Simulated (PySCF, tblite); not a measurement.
**C8H14BN: geometry, infrared bands and NMR shifts**

Aim: predict the infrared bands and NMR shifts of C8H14BN (`CC#CCC#[N+][BH2-]C(C)C`).

The runs use tblite 0.8.0 and PySCF 2.14.0, with density-fitted response routines of our own; the level of theory stands in each step. All values are computed, except where a source is named. Atoms count from 0, in the outputs and in this text.

## 1. The molecule as given

24 atoms, charge 0, multiplicity 1; geometry from: force field or distance geometry start.

Bonds of the start (Å): C0–C1 1.48, C1–C2 1.19, C2–C3 1.48, C3–C4 1.47, C4–N5 1.16, N5–B6 1.48, B6–C7 1.63, C7–C8 1.54, C7–C9 1.54, C0–H10 1.10, C0–H11 1.12, C0–H12 1.10, C3–H13 1.10, C3–H14 1.10, B6–H15 1.19, B6–H16 1.19, C7–H17 1.10, C8–H18 1.10, C8–H19 1.11, C8–H20 1.11, C9–H21 1.12, C9–H22 1.12, C9–H23 1.12.

## 2. Geometry optimisation with GFN2-xTB

The job: settings as JSON, then the geometry in Å.

```
{"job": {"kind": "relax", "xc": "GFN2-xTB", "basis": "xTB"}, "charge": 0, "multiplicity": 1}
C      3.987000    -2.218700     0.277300
C      3.233600    -1.345000    -0.649100
C      2.636100    -0.639100    -1.390900
C      1.881500     0.238800    -2.317400
C      0.553500     0.495500    -1.747500
N     -0.499000     0.703400    -1.314200
B     -1.838300     0.965900    -0.735300
C     -1.778400     0.836800     0.886300
C     -1.489800    -0.615100     1.312900
C     -3.100000     1.321600     1.510400
H      4.884200    -1.689800     0.631900
H      3.331700    -2.473400     1.147500
H      4.268400    -3.145200    -0.238700
H      2.431800     1.188000    -2.440600
H      1.775300    -0.262200    -3.290700
H     -2.186600     2.063300    -1.025800
H     -2.617300     0.183500    -1.178100
H     -0.961700     1.474700     1.253300
H     -0.519100    -0.948500     0.909700
H     -2.288000    -1.297100     0.962100
H     -1.442600    -0.669100     2.423800
H     -3.281800     2.387200     1.236200
H     -3.031800     1.267500     2.626300
H     -3.960300     0.699800     1.158000
```

On the command line:

```console
> OMP_NUM_THREADS=1 python probes_run.py task.json out
```

One launch serves the whole session: the jobs run in the order shown.

Standard output:

```text
step      E/eV     max force
  0    -770.76928    2.511
  1    -770.72999    5.492
  2    -770.89724    0.696
  3    -770.92276    0.433
  4    -770.93638    1.087
  5    -770.94324    1.083
  6    -770.95490    0.314
  7    -770.96407    0.280
  8    -770.97219    0.383
  9    -770.97712    0.238
 10    -770.97964    0.082
 11    -770.98115    0.138
 12    -770.98224    0.136
 13    -770.98302    0.086
 14    -770.98353    0.058
 15    -770.98386    0.058
 16    -770.98411    0.053
 17    -770.98434    0.040
 18    -770.98456    0.054
 19    -770.98476    0.051
 20    -770.98490    0.050
 21    -770.98501    0.039
 22    -770.98511    0.041
 23    -770.98524    0.055
 24    -770.98539    0.045
 25    -770.98551    0.025
 26    -770.98559    0.021
 27    -770.98567    0.033
 28    -770.98577    0.043
 29    -770.98590    0.036
 30    -770.98606    0.030
 31    -770.98625    0.034
 32    -770.98647    0.050
 33    -770.98671    0.048
 34    -770.98690    0.026
 35    -770.98705    0.029
 36    -770.98718    0.030
 37    -770.98732    0.039
 38    -770.98747    0.032
 39    -770.98760    0.025
 40    -770.98772    0.028
 41    -770.98788    0.042
 42    -770.98807    0.045
 43    -770.98827    0.035
 44    -770.98844    0.027
 45    -770.98861    0.039
 46    -770.98881    0.054
 47    -770.98902    0.046
 48    -770.98921    0.026
 49    -770.98937    0.025
 50    -770.98950    0.041
 51    -770.98964    0.042
 52    -770.98977    0.029
 53    -770.98990    0.023
 54    -770.99003    0.030
 55    -770.99019    0.044
 56    -770.99036    0.038
 57    -770.99053    0.029
 58    -770.99070    0.032
 59    -770.99085    0.032
 60    -770.99097    0.031
 61    -770.99106    0.021
 62    -770.99116    0.030
 63    -770.99131    0.048
 64    -770.99152    0.053
 65    -770.99175    0.041
 66    -770.99195    0.030
 67    -770.99215    0.036
 68    -770.99241    0.056
 69    -770.99276    0.063
 70    -770.99315    0.050
 71    -770.99347    0.045
 72    -770.99373    0.037
 73    -770.99400    0.050
 74    -770.99424    0.044
 75    -770.99440    0.022
 76    -770.99451    0.020
 77    -770.99461    0.032
 78    -770.99480    0.046
 79    -770.99512    0.057
 80    -770.99555    0.053
 81    -770.99600    0.051
 82    -770.99643    0.048
 83    -770.99689    0.052
 84    -770.99738    0.048
 85    -770.99781    0.041
 86    -770.99814    0.047
 87    -770.99839    0.039
 88    -770.99859    0.063
 89    -770.99882    0.040
 90    -770.99913    0.027
 91    -770.99930    0.036
 92    -770.99953    0.038
 93    -770.99977    0.034
 94    -771.00009    0.031
 95    -771.00043    0.041
 96    -771.00076    0.044
 97    -771.00105    0.036
 98    -771.00136    0.037
 99    -771.00173    0.037
100    -771.00206    0.048
101    -771.00228    0.039
102    -771.00244    0.026
103    -771.00263    0.026
104    -771.00287    0.045
105    -771.00311    0.041
106    -771.00324    0.024
107    -771.00329    0.048
108    -771.00335    0.021
109    -771.00341    0.047
110    -771.00351    0.054
111    -771.00359    0.024
112    -771.00365    0.021
113    -771.00370    0.026
114    -771.00377    0.022
115    -771.00382    0.012
116    -771.00384    0.008
```

The steps of the relaxation: (not every step is listed) (the energy doesn't fall at every step)

```
step  energy from step 0 (eV)  largest force (eV/Å)
   0                   0.0000                2.5106
   1                   0.0393                5.4924
   2                  -0.1280                0.6962
   3                  -0.1535                0.4330
   4                  -0.1671                1.0867
   5                  -0.1740                1.0827
   6                  -0.1856                0.3135
   7                  -0.1948                0.2801
   8                  -0.2029                0.3827
  18                  -0.2153                0.0542
  28                  -0.2165                0.0426
  38                  -0.2182                0.0316
  48                  -0.2199                0.0260
  58                  -0.2214                0.0317
  68                  -0.2231                0.0564
  78                  -0.2255                0.0465
  88                  -0.2293                0.0634
  98                  -0.2321                0.0368
 108                  -0.2341                0.0210
 111                  -0.2343                0.0244
 112                  -0.2344                0.0211
 113                  -0.2344                0.0255
 114                  -0.2345                0.0217
 115                  -0.2345                0.0121
 116                  -0.2346                0.0083
```

Close pairs (by a distance rule), those that changed most:

```csv
bond,before (Å),after (Å),change (Å)
C0–C1,1.480,1.444,-0.035
C9–H23,1.118,1.088,-0.030
C0–H11,1.119,1.090,-0.029
C9–H22,1.119,1.091,-0.028
B6–C7,1.628,1.656,+0.028
C9–H21,1.115,1.087,-0.028
C3–C4,1.468,1.440,-0.027
C2–C3,1.483,1.459,-0.024
```

The end geometry stands in the next job.

## 3. Vibrational analysis with GFN2-xTB

The job: settings as JSON, then the geometry in Å.

```
{"job": {"kind": "ir", "xc": "GFN2-xTB", "basis": "xTB"}, "charge": 0, "multiplicity": 1}
C      3.459997    -2.132619     0.512832
C      2.881063    -1.273563    -0.493275
C      2.416449    -0.567144    -1.342170
C      1.791365     0.300823    -2.333989
C      0.448765     0.591724    -1.900591
N     -0.610739     0.781580    -1.493467
B     -1.895146     0.991205    -0.828515
C     -1.579689     0.813518     0.787112
C     -1.058519    -0.579852     1.136260
C     -2.844767     1.101292     1.593615
H      4.350916    -1.668758     0.934475
H      2.735588    -2.299004     1.309448
H      3.731589    -3.091739     0.073332
H      2.356796     1.235027    -2.427444
H      1.767314    -0.195428    -3.310963
H     -2.232137     2.101645    -1.103044
H     -2.631771     0.157495    -1.255500
H     -0.815918     1.540768     1.090866
H     -0.128841    -0.796584     0.609894
H     -1.790494    -1.336195     0.859176
H     -0.868881    -0.667292     2.207464
H     -3.216726     2.100478     1.379787
H     -2.652295     1.026768     2.665321
H     -3.625653     0.388392     1.336931
```

Standard output:

```text
mode    cm-1     km/mol
  1      13.0      1.38
  2      27.4      0.21
  3      29.9      0.32
  4      50.7      2.03
  5      85.0      1.25
  6     162.3      1.52
  7     210.9      6.89
  8     215.8      2.45
  9     217.5      0.65
 10     241.1      0.41
 11     266.8      3.99
 12     292.0      2.03
 13     298.3      0.08
 14     313.2      0.29
 15     331.4      2.09
 16     389.4      0.18
 17     415.6      2.03
 18     484.2      8.63
 19     743.4     16.24
 20     750.4      4.11
 21     783.3      3.66
 22     792.1     10.10
 23     881.6      6.49
 24     933.7      2.32
 25     943.4      1.74
 26     954.0      0.20
 27     990.4      0.42
 28    1021.4      3.52
 29    1025.3     24.39
 30    1025.6     17.03
 31    1058.7    144.67
 32    1088.0      6.51
 33    1114.9      0.98
 34    1143.3      1.95
 35    1173.8     19.98
 36    1181.2      8.31
 37    1190.6     18.98
 38    1263.8     33.22
 39    1276.8     16.06
 40    1331.4      4.47
 41    1386.6      5.58
 42    1388.9     10.32
 43    1405.8      0.04
 44    1419.8      0.16
 45    1448.2      6.74
 46    1448.7      6.07
 47    1505.1      0.40
 48    1507.7      1.31
 49    1515.7      0.27
 50    1520.5      0.80
 51    2364.7    112.68
 52    2417.5     23.13
 53    2425.8    173.28
 54    2440.8    231.81
 55    2897.2     86.18
 56    2916.8      5.73
 57    2932.6     11.83
 58    2974.5      0.33
 59    2980.0    161.55
 60    3001.4     44.31
 61    3009.9     17.24
 62    3010.4     17.18
 63    3016.1     18.87
 64    3020.3      1.84
 65    3025.7    102.97
 66    3034.0     44.38
```

Which atoms move in the most intense modes:

| cm⁻¹ | km/mol | atoms |
| --- | --- | --- |
| 1059 | 144.7 | N5 26 %, C3 21 %, C4 14 % |
| 2365 | 112.7 | C4 56 %, N5 39 % |
| 2426 | 173.3 | H15 63 %, H16 27 % |
| 2441 | 231.8 | H16 65 %, H15 28 % |
| 2897 | 86.2 | H17 92 % |
| 2980 | 161.6 | H20 45 %, H22 44 % |
| 3026 | 103.0 | H23 54 %, H19 31 % |
| 3034 | 44.4 | H21 82 %, H23 12 % |

## 4. NMR shieldings: PBE0/pcSseg-1

Settings changed since step 3:

```diff
@@ -1,2 +1,2 @@
-{"job": {"kind": "ir", "xc": "GFN2-xTB", "basis": "xTB"}, "charge": 0, "multiplicity": 1}
+{"job": {"kind": "nmr", "xc": "PBE0", "basis": "pcSseg-1"}, "charge": 0, "multiplicity": 1}
 C      3.459997    -2.132619     0.512832
```

With the program's defaults for keys left out, this is: GIAO PBE0/pcSseg-1 NMR shielding, non-relativistic, gas phase.

Standard output:

```text
coarse grid: 19520 points
cycle   1  E = -392.0525896463  dE =  1.313e+00  |g| = 6.901e-01  |ddm| = 4.598e+00
cycle   2  E = -391.6877932247  dE =  3.648e-01  |g| = 1.397e+00  |ddm| = 1.941e+00
cycle   3  E = -392.1799423540  dE = -4.921e-01  |g| = 2.346e-01  |ddm| = 1.321e+00
cycle   4  E = -392.1909248493  dE = -1.098e-02  |g| = 1.038e-01  |ddm| = 2.564e-01
cycle   5  E = -392.1929690812  dE = -2.044e-03  |g| = 3.983e-02  |ddm| = 8.991e-02
cycle   6  E = -392.1933403585  dE = -3.713e-04  |g| = 1.089e-02  |ddm| = 3.637e-02
cycle   7  E = -392.1933668490  dE = -2.649e-05  |g| = 3.706e-03  |ddm| = 9.817e-03
cycle   8  E = -392.1933697668  dE = -2.918e-06  |g| = 6.170e-04  |ddm| = 2.825e-03
final grid: 187072 points
cycle   9  E = -392.2528518545  dE = -6.026e-05  |g| = 9.527e-03  |ddm| = 4.854e-02
cycle  10  E = -392.2528436072  dE =  8.247e-06  |g| = 1.128e-02  |ddm| = 1.866e-02
cycle  11  E = -392.2528740100  dE = -3.040e-05  |g| = 2.725e-03  |ddm| = 1.022e-02
cycle  12  E = -392.2528756450  dE = -1.635e-06  |g| = 5.580e-04  |ddm| = 1.959e-03
cycle  13  E = -392.2528757045  dE = -5.952e-08  |g| = 2.042e-04  |ddm| = 5.003e-04
cycle  14  E = -392.2528757126  dE = -8.067e-09  |g| = 9.207e-05  |ddm| = 1.935e-04
cycle  15  E = -392.2528757146  dE = -1.997e-09  |g| = 2.493e-05  |ddm| = 8.206e-05
cycle  16  E = -392.2528757147  dE = -1.446e-10  |g| = 5.162e-06  |ddm| = 2.282e-05
converged SCF energy = -392.2528757147

GIAO shielding tensors (ppm)
atom      isotropic    diamagn.    paramagn.     s11        s22        s33       span
  0 C      182.474     253.577     -71.102    174.555    175.084    197.784     23.230
  1 C       95.065     266.156    -171.091      7.680     11.261    266.255    258.575
  2 C      115.970     267.227    -151.256     34.945     38.175    274.791    239.847
  3 C      175.790     258.606     -82.816    164.169    176.966    186.236     22.067
  4 C       70.736     276.148    -205.412    -17.499    -12.324    242.030    259.529
  5 N       27.123     332.626    -305.502   -124.176   -110.722    316.268    440.444
  6 B      132.136     193.085     -60.949    118.680    132.756    144.971     26.290
  7 C      157.337     249.238     -91.902    147.809    158.246    165.954     18.145
  8 C      162.216     254.136     -91.920    148.415    153.891    184.342     35.926
  9 C      160.683     245.641     -84.959    143.522    152.069    186.456     42.935
 10 H       29.667      26.313       3.354     24.642     27.487     36.873     12.231
 11 H       29.507      35.022      -5.515     23.838     29.031     35.652     11.814
 12 H       29.662      25.332       4.329     24.560     27.524     36.901     12.341
 13 H       28.088      28.660      -0.572     22.879     26.626     34.761     11.882
 14 H       28.081      27.360       0.721     22.721     26.650     34.872     12.151
 15 H       29.785      31.647      -1.861     25.655     30.762     32.938      7.284
 16 H       30.149      32.554      -2.405     26.712     30.784     32.951      6.239
 17 H       30.883      36.192      -5.310     27.273     30.075     35.300      8.026
 18 H       30.262      39.465      -9.203     24.451     29.020     37.315     12.865
 19 H       30.982      35.115      -4.133     28.203     28.595     36.148      7.945
 20 H       30.637      35.034      -4.398     26.748     28.476     36.686      9.939
 21 H       30.413      29.242       1.171     25.679     28.362     37.197     11.518
 22 H       30.681      29.785       0.896     26.482     28.140     37.422     10.939
 23 H       30.942      29.840       1.103     27.321     29.090     36.415      9.095
```

It took 2.2 min on 1 thread of Arm Neoverse N1, shared host; peak memory 1 GiB.

Shifts follow as δ = σ(reference) − σ, with reference shieldings (ppm) from runs at the same level and on the same kind of geometry: ¹H TMS 31.72, ¹³C TMS 186.9, ¹⁵N NH3 267.7, ¹¹B BF3·OEt2 100.1. The references are single molecules in the gas phase, so shifts against H2O, NH3, PH3, H3PO4 or CFCl3 are not on the usual liquid scales and can be off by tens of ppm. Atoms listed in one row are averaged.

| atoms | environment | σ (ppm) | δ (ppm) | δ scaled to CDCl3 |
| --- | --- | --- | --- | --- |
| C4 | nitrilium-type carbon | 70.7 | 116.2 | 111.5 |
| C1 | alkyne carbon | 95.1 | 91.9 | 87.7 |
| C2 | alkyne carbon | 116.0 | 71.0 | 67.3 |
| C7 | sp3 CH bonded to B | 157.3 | 29.6 | 27.0 |
| C8, C9 | methyl carbon | 161.4 | 25.5 | 22.9 |
| C3 | sp3 CH2 α to a nitrile | 175.8 | 11.1 | 9.0 |
| C0 | propargylic methyl carbon | 182.5 | 4.5 | 2.4 |
| H13, H14 | hydrogen on an sp3 CH2 α to a nitrile | 28.08 | 3.63 | 3.53 |
| H10, H11, H12 | hydrogen on a propargylic methyl carbon | 29.61 | 2.11 | 2.09 |
| H15, H16 | hydrogen on a boron bonded to C, N | 29.97 | 1.75 | – |
| H18, H19, H20, H21, H22, H23 | hydrogen on a methyl carbon | 30.65 | 1.06 | 1.11 |
| H17 | hydrogen on an sp3 CH bonded to B | 30.88 | 0.83 | 0.89 |
| N5 | donor nitrogen of a Lewis adduct | 27.1 | 240.6 | – |
| B6 | boron bonded to C, N, 2 H | 132.1 | -32.1 | – |

The scaled column applies a straight-line fit of computed shieldings to shifts measured in CDCl3 (root-mean-square error 0.16 ppm for H, 1.9 ppm for C).

Charges from the same density, by scheme (e):

```csv
atoms,Mulliken,IAO,Hirshfeld,ESP fit
C0,-0.19,-0.44,-0.09,-0.49
C1,-0.17,0.00,-0.02,0.06
C2,-0.14,-0.09,-0.07,-0.14
C3,-0.10,-0.29,-0.01,-0.31
C4,0.23,0.21,0.17,0.33
N5,-0.27,0.05,0.01,-0.10
B6,0.12,-0.26,-0.05,-0.19
C7,-0.48,-0.18,-0.08,0.50
"C8, C9",-0.24,-0.41,-0.13,-0.50
```

Mayer bond orders: C0–C1 1.23, C1–C2 2.58, C2–C3 1.11, C3–C4 1.04, C4–N5 2.60, N5–B6 0.74, B6–C7 0.85, C7–C8 1.04, C7–C9 1.05.

Orbitals, density, ELF and potential are computed afterwards from the orbital file.

Frontier orbitals at PBE0/pcSseg-1, with the share of their density that lies nearest to each atom:

```
orbital  energy (eV)                                  lies on
   HOMO        -6.85                 C7 29 %; B6 20 %; C4 7 %
   LUMO        -0.66  C4 32 %; N5 26 %; C1, C2 about 9 % each
```

ELF in a plane through or near 11 of the atoms.

Ten even steps from '0' (0.00) to '9' (1.00):
```
0000000000000000000000000000
0000000000000000000000000000
0000000000000000000000000000
0000000020000001100000000000
0000002899100079940000000000
0000014999400099960153000000
0000354999200179950475000000
0000466151006866630465100000
0000237974208996876526300000
0000016127601753724756310000
0000037778700000688224410000
0000147832504555455200000000
0000025679764766716940000000
0000000142396365679994000000
0000000056366676259994000000
0000000047524543018971000000
0000000012100100001100000000
0000000000000000000000000000
0000000000000000000000000000
0000000000000000000000000000
```
The map spans 14.2 Å across and 10.8 Å up, centred on the molecule. Atoms in the plane (x, y in Å): C0 (-3.8, 1.5), C1 (-3.2, 0.2), C2 (-2.7, -0.9), C3 (-2.0, -2.2), C4 (-0.6, -2.0), N5 (0.5, -1.7), C7 (1.9, 0.2), C9 (3.4, 0.8), H11 (-3.0, 2.3), H15 (2.6, -2.0), H20 (1.1, 2.2).

log10 of the density (e/Å³) in the same plane.

Ten even steps from '0' (-4.0) to '9' (1.8):
```
0000000000000000000000000000
0000000000000000000000000000
0000000110000001100000000000
0000122332100122221111000000
0002334444211244433232210000
0012445665322356643443320000
0023567775323456754555431000
0124569765334567765666432000
0023567765435666766777542100
0012456886544556687666542100
0002346777644445676555432000
0001345687655566666544321000
0001234567667777676643210000
0000123467979877667653210000
0000013467766666555543100000
0000012356655554444432100000
0000001244433333222221000000
0000000122222211011100000000
0000000001100000000000000000
0000000000000000000000000000
```
The map spans 14.2 Å across and 10.8 Å up, centred on the molecule. Atoms in the plane (x, y in Å): C0 (-3.8, 1.5), C1 (-3.2, 0.2), C2 (-2.7, -0.9), C3 (-2.0, -2.2), C4 (-0.6, -2.0), N5 (0.5, -1.7), C7 (1.9, 0.2), C9 (3.4, 0.8), H11 (-3.0, 2.3), H15 (2.6, -2.0), H20 (1.1, 2.2).

On the surface of density 0.002 e/bohr³ the electrostatic potential runs from -1.44 to 1.82 V.

## 5. Results

```
                                                               quantity                                         value
                              strongest single infrared mode (GFN2-xTB)                         2441 cm⁻¹, 232 km/mol
                                           zero-point energy (GFN2-xTB)                                124.0 kcal/mol
¹³C shifts against TMS (PBE0/pcSseg-1, means over atoms taken as alike)  116.2, 91.9, 71.0, 29.6, 25.5, 11.1, 4.5 ppm
 ¹H shifts against TMS (PBE0/pcSseg-1, means over atoms taken as alike)              3.63, 2.11, 1.75, 1.06, 0.83 ppm
                                 ¹⁵N shifts against NH3 (PBE0/pcSseg-1)                                     240.6 ppm
                            ¹¹B shifts against BF3·OEt2 (PBE0/pcSseg-1)                                     -32.1 ppm
                                  surface potential, least and greatest                            -1.44 V and 1.82 V
```

In words: Over 116 steps the energy fell by 0.235 eV; of the close pairs, C0–C1 changed most, 1.480 to 1.444 Å. No mode is imaginary among the 66: a minimum at this level. The strongest single mode, at 2441 cm⁻¹, moves mainly H16. GFN2-xTB is a fitted tight-binding method: band positions and strengths are rough. Its intensities can rank the bands wrongly. At PBE0/pcSseg-1: Shielding is most anisotropic at N5 (span 440 ppm, paramagnetic term -306 ppm). At PBE0/pcSseg-1, counted by nearest atom on the grid, the HOMO lies on C7 29 %; B6 20 %, the LUMO on C4 32 %; N5 26 %.
